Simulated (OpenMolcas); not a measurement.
# CH2NSn (SMILES N#[C][SnH2]), step by step

We compute a series of 9 runs (UHF/def2-SVPD, CASSCF(3,3)/def2-SVPD, CASPT2(3,3)/def2-SVPD, CASPT2[IPEA 0](3,3)/def2-SVPD, SC-NEVPT2(3,3)/def2-SVPD, PC-NEVPT2(3,3)/def2-SVPD, MC-PDFT[tPBE](3,3)/def2-SVPD, MC-PDFT[ftPBE](3,3)/def2-SVPD, and more) of CH2NSn. 

Program for the calculation: OpenMolcas 26.06.

## Step 1: The molecule

The species is CH2NSn (5 atoms), meant as a doublet with charge 0. As SMILES, `N#[C][SnH2]`. The Sn3–H4 distance was set to 2.223 Å, away from the relaxed value.

Bond lengths: N1–C2 1.154 Å, C2–Sn3 2.115 Å, Sn3–H5 1.710 Å. Angles: N1–C2–Sn3 175.8°, C2–Sn3–H5 105.7°.

## Step 2: A single-point energy at UHF/def2-SVPD (core potential) (run 1)

File step1.inp:

```
* CH2NSn Hartree-Fock
&gateway
baslib
$CurrDir
coord
5
angstrom
N        1.331276      -1.447822       1.754918
C        1.003476      -0.763622       0.885318
Sn       0.507076       0.418978      -0.796982
H       -1.648500       0.038200      -1.184000
H        0.846476       2.032278      -0.343282
basis
def2-SVPD
group
NoSym
&seward
&scf
uhf
spin
2
scramble
0.25
prorbitals
0
```

The basis set def2-SVPD is read from a file made from the Basis Set Exchange's data (not shown).

Run with:

```bash
$ export MOLCAS_MEM=1860
$ pymolcas step1.inp > step1.log
```

The log of the run:

```text
--- Start Module: gateway ---
[...]
--- Stop Module: gateway /rc=_RC_ALL_IS_WELL_ ---
--- Start Module: seward ---
[...]
      Basis functions           88
--- Stop Module: seward /rc=_RC_ALL_IS_WELL_ ---
[...]
--- Start Module: scf ---
[...]
       Convergence after  30 Iterations
[...]
::    Total SCF energy                               -306.6716953582
[...]
      Total spin, S                                     0.5470787663
[...]
      Total electronic charge=   37.000000
      Total            charge=   -0.000000
[...]
      Dipole Moment (debye):
      Origin of the operator (angstrom)=    0.6130    0.1547   -0.4185
                   X= -2.0015E-01               Y=  2.5818E+00               Z= -3.3114E+00           Total=  4.2037E+00
      Quadrupole Moment (debye*angstrom):
[...]
--- Stop Module: scf /rc=_RC_ALL_IS_WELL_ ---
[...]
```

It took 15 s on 1 thread of Intel Xeon Platinum 8259CL at 2.50GHz (Skylake/Cascade Lake), shared host; peak memory 0.48 GiB.

## Step 3: The energy at CASSCF(3,3)/def2-SVPD (core potential) (run 2)

File step2.input:

```
&GATEWAY
  BasLib
  $CurrDir
  Coord
  5
  angstrom
  N        1.331276      -1.447822       1.754918
  C        1.003476      -0.763622       0.885318
  Sn       0.507076       0.418978      -0.796982
  H       -1.648500       0.038200      -1.184000
  H        0.846476       2.032278      -0.343282
  Basis
  def2-SVPD
  Group
  NoSym

&SEWARD

&RASSCF
  FileOrb
  $CurrDir/step1.UnaOrb
  Spin
  2
  Nactel
  3 0 0
  Inactive
  17
  Ras2
  3
  OrbListing
  Nothing
  OrbAppear
  Compact
```

The basis set def2-SVPD is read from a file made from the Basis Set Exchange's data (not shown).

Run with:

```bash
$ export MOLCAS_MEM=1860
$ pymolcas step2.input > step2.log
```

The log of the run:

```text
--- Start Module: gateway ---
[...]
--- Stop Module: gateway /rc=_RC_ALL_IS_WELL_ ---
--- Start Module: seward ---
[...]
      Basis functions           88
--- Stop Module: seward /rc=_RC_ALL_IS_WELL_ ---
[...]
--- Start Module: rasscf ---
[...]
      Number of active orbitals                  3
[...]
      Spin quantum number                      0.5
[...]
      Active orbitals                            3
[...]
      Number of CSFs                             8
[...]
      Number of root(s) required                 1
[...]
      Convergence after 12 iterations
[...]
      printout of CI-coefficients larger than  0.05 for root  1
      energy=    -306.693968
      conf/sym  111     Coeff  Weight
             1  2u0   0.97780 0.95609
             4  udu  -0.05464 0.00299
             5  02u   0.08904 0.00793
             7  u02  -0.06953 0.00483
             8  0u2   0.16288 0.02653
      Natural orbitals and occupation numbers for root  1
      sym 1:   1.921990   1.003028   0.074981
      ************************************************************************************************************************
      *                                                    Final results                                                     *
[...]
::    RASSCF root number  1 Total energy:   -306.69396804
[...]
      Total electronic charge=   37.000000
      Total            charge=   -0.000000
[...]
      Dipole Moment (debye):
      Origin of the operator (angstrom)=    0.6130    0.1547   -0.4185
                   X= -3.9850E-01               Y=  2.5580E+00               Z= -3.4377E+00           Total=  4.3035E+00
      Quadrupole Moment (debye*angstrom):
[...]
--- Stop Module: rasscf /rc=_RC_ALL_IS_WELL_ ---
[...]
```

Run time: 11 s. Hardware: 1 thread of Intel Xeon Platinum 8259CL at 2.50GHz (Skylake/Cascade Lake), shared host; peak memory 0.48 GiB.

Runs 3 to 5 aren't shown in full; the table further down has their settings and results.

## Step 4: The energy at PC-NEVPT2(3,3)/def2-SVPD (core potential) (run 6)

File step6.input:

```
>>> EXPORT MOLCAS_PRINT=2
&GATEWAY
BasLib=$CurrDir
Coord
5
angstrom
N        1.331276      -1.447822       1.754918
C        1.003476      -0.763622       0.885318
Sn       0.507076       0.418978      -0.796982
H       -1.648500       0.038200      -1.184000
H        0.846476       2.032278      -0.343282
Basis=def2-SVPD
Group=NoSym
&SEWARD
&RASSCF
FileOrb=$CurrDir/step2.RasOrb
Spin=2
Nactel=3 0 0
Inactive=17
Ras2=3
OrbListing=Nothing
OrbAppear=Compact
&CASPT2
PC-NEVPT2
Frozen=6
```

The basis set def2-SVPD is read from a file made from the Basis Set Exchange's data (not shown).

Run with:

```bash
$ export MOLCAS_MEM=1860
$ pymolcas step6.input > step6.log
```

The log of the run:

```text
--- Start Module: gateway ---
[...]
--- Stop Module: gateway /rc=_RC_ALL_IS_WELL_ ---
[...]
      Basis functions           88
[...]
--- Start Module: rasscf ---
[...]
      Number of active orbitals                  3
[...]
      Spin quantum number                      0.5
[...]
      Active orbitals                            3
[...]
      Number of CSFs                             8
[...]
      Number of root(s) required                 1
[...]
      Convergence after  4 iterations
[...]
      printout of CI-coefficients larger than  0.05 for root  1
      energy=    -306.693968
      conf/sym  111     Coeff  Weight
             1  2u0   0.97780 0.95609
             4  udu  -0.05464 0.00299
             5  02u   0.08904 0.00793
             7  u02  -0.06952 0.00483
             8  0u2   0.16288 0.02653
      Natural orbitals and occupation numbers for root  1
      sym 1:   1.921991   1.003028   0.074981
      ************************************************************************************************************************
      *                                                    Final results                                                     *
[...]
::    RASSCF root number  1 Total energy:   -306.69396804
[...]
      Total electronic charge=   37.000000
      Total            charge=   -0.000000
[...]
      Dipole Moment (debye):
      Origin of the operator (angstrom)=    0.6130    0.1547   -0.4185
                   X= -3.9852E-01               Y=  2.5580E+00               Z= -3.4377E+00           Total=  4.3034E+00
      Quadrupole Moment (debye*angstrom):
[...]
--- Stop Module: rasscf /rc=_RC_ALL_IS_WELL_ ---
[...]
--- Start Module: caspt2 ---
[...]
 ###    WARNING: User changed nr of frozen orbitals.                         ###
 ###############################################################################
[...]
      E2 (Variational):          -0.3757554125
[...]
      E2 (Variational):          -0.3755588775
      Total energy:            -307.0695269201
[...]
      Reference weight:           0.86760
[...]
::    PC-NEVPT2 Root  1     Total energy:   -307.06972346
[...]
--- Stop Module: caspt2 /rc=_RC_ALL_IS_WELL_ ---
[...]
```

Run time: 8.7 s. Hardware: 1 thread of Intel Xeon Platinum 8259CL at 2.50GHz (Skylake/Cascade Lake), shared host; peak memory 0.48 GiB.

Runs 7 to 8 aren't shown in full; the table further down has their settings and results.

## Step 5: The energy at MRCI(3,3)/def2-SVPD (core potential) (run 9)

File step9.input:

```
>>> EXPORT MOLCAS_PRINT=2

&GATEWAY
 BASLIB = $CurrDir
 COORD
 5
 angstrom
 N        1.331276      -1.447822       1.754918
 C        1.003476      -0.763622       0.885318
 Sn       0.507076       0.418978      -0.796982
 H       -1.648500       0.038200      -1.184000
 H        0.846476       2.032278      -0.343282
 BASIS = def2-SVPD
 GROUP = NoSym

&SEWARD

&RASSCF
 FILEORB = $CurrDir/step2.RasOrb
 SPIN = 2
 NACTEL = 3 0 0
 INACTIVE = 17
 RAS2 = 3
 ORBLISTING = Nothing
 ORBAPPEAR = Compact

&MOTRA
 LUMORB
 FROZEN = 6

&GUGA
 ELECTRONS = 25
 SPIN = 2
 INACTIVE = 11
 ACTIVE = 3
 CIALL = 1

&MRCI
 SDCI
```

The basis set def2-SVPD is read from a file made from the Basis Set Exchange's data (not shown).

Run with:

```bash
$ export MOLCAS_MEM=1860
$ pymolcas step9.input > step9.log
```

The log of the run:

```text
--- Start Module: gateway ---
[...]
--- Stop Module: gateway /rc=_RC_ALL_IS_WELL_ ---
[...]
      Basis functions           88
[...]
      Number of active orbitals                  3
[...]
      Spin quantum number                      0.5
[...]
      Active orbitals                            3
[...]
      Number of CSFs                             8
[...]
      Number of root(s) required                 1
[...]
      Convergence after  4 iterations
[...]
      printout of CI-coefficients larger than  0.05 for root  1
      energy=    -306.693968
      conf/sym  111     Coeff  Weight
             1  2u0   0.97780 0.95609
             4  udu  -0.05464 0.00299
             5  02u   0.08904 0.00793
             7  u02  -0.06952 0.00483
             8  0u2   0.16288 0.02653
      Natural orbitals and occupation numbers for root  1
      sym 1:   1.921991   1.003028   0.074981
      ************************************************************************************************************************
      *                                                    Final results                                                     *
[...]
::    RASSCF root number  1 Total energy:   -306.69396804
[...]
      Dipole Moment (debye):
      Origin of the operator (angstrom)=    0.6130    0.1547   -0.4185
                   X= -3.9852E-01               Y=  2.5580E+00               Z= -3.4377E+00           Total=  4.3034E+00
      Quadrupole Moment (debye*angstrom):
[...]
      *** WARNING: Default frozen orbitals is overwritten by user input.
      *** Default values:   2
[...]
--- Start Module: guga ---
[...]
--- Stop Module: guga /rc=_RC_ALL_IS_WELL_ ---
--- Start Module: mrci ---
[...]
       (But an ACPF correction will be computed)
       USE THE DEFAULT ACPF G-VALUE GFAC=   8.0000000000000002E-002
[...]
                      CI ENERGY:  -307.04681582
[...]
                ACPF CORRECTION:    -0.04455720
[...]
      Total electronic charge=   37.000000
      Total            charge=    0.000000
[...]
     ACPF CORRECTION:     -0.04455720
[...]
  CI State   1     Total energy:   -307.04681582     QDav:     -0.04896946     QACPF:     -0.04455720
[...]
--- Stop Module: mrci /rc=_RC_ALL_IS_WELL_ ---
[...]
```

Wall time 4.5 min (1 thread of Intel Xeon Platinum 8259CL at 2.50GHz (Skylake/Cascade Lake), shared host); peak memory 0.48 GiB.

## Step 6: All runs side by side

| run | level | scramble | active rule | energy (Eh) | dipole moment (D) of the reference | wall time |
| --- | --- | --- | --- | --- | --- | --- |
| 1 | UHF/def2-SVPD (core potential) | 0.25 | – | -306.671695 | 4.20 | 15 s |
| 2 | CASSCF(3,3)/def2-SVPD (core potential) | – | uhf natural orbitals | -306.693968 | 4.30 | 11 s |
| 3 | CASPT2(3,3)/def2-SVPD (core potential) | – | uhf natural orbitals | -307.072963 | 4.30 | 9.6 s |
| 4 | CASPT2[IPEA 0](3,3)/def2-SVPD (core potential) | – | uhf natural orbitals | -307.076382 | 4.30 | 9.3 s |
| 5 | SC-NEVPT2(3,3)/def2-SVPD (core potential) | – | uhf natural orbitals | -307.069527 | 4.30 | 8.7 s |
| 6 | PC-NEVPT2(3,3)/def2-SVPD (core potential) | – | uhf natural orbitals | -307.069723 | 4.30 | 8.7 s |
| 7 | MC-PDFT[tPBE](3,3)/def2-SVPD (core potential) | – | uhf natural orbitals | -308.034366 | 4.30 | 8.7 s |
| 8 | MC-PDFT[ftPBE](3,3)/def2-SVPD (core potential) | – | uhf natural orbitals | -308.127779 | 4.30 | 8.7 s |
| 9 | MRCI(3,3)/def2-SVPD (core potential) | – | uhf natural orbitals | -307.046816 | 4.30 | 4.5 min |

## Step 7: Outcome

| quantity | value |
| --- | --- |
| run 9, MRCI(3,3)/def2-SVPD: total energy | -307.04682 Eh |
| run 9, MRCI(3,3)/def2-SVPD: dipole moment (CASSCF density) | 4.30 D |

**Reading.** Below the UHF energy at the same shape and in the same basis (def2-SVPD): CASSCF(3,3) -22.3 mEh; CASPT2(3,3) -401.3 mEh; CASPT2[IPEA 0](3,3) -404.7 mEh; SC-NEVPT2(3,3) -397.8 mEh; PC-NEVPT2(3,3) -398.0 mEh; MRCI(3,3) -375.1 mEh. Active-space methods hold only the correlation inside their space unless a perturbation or CI step follows. All runs together took 5.9 min, the longest 4.5 min.
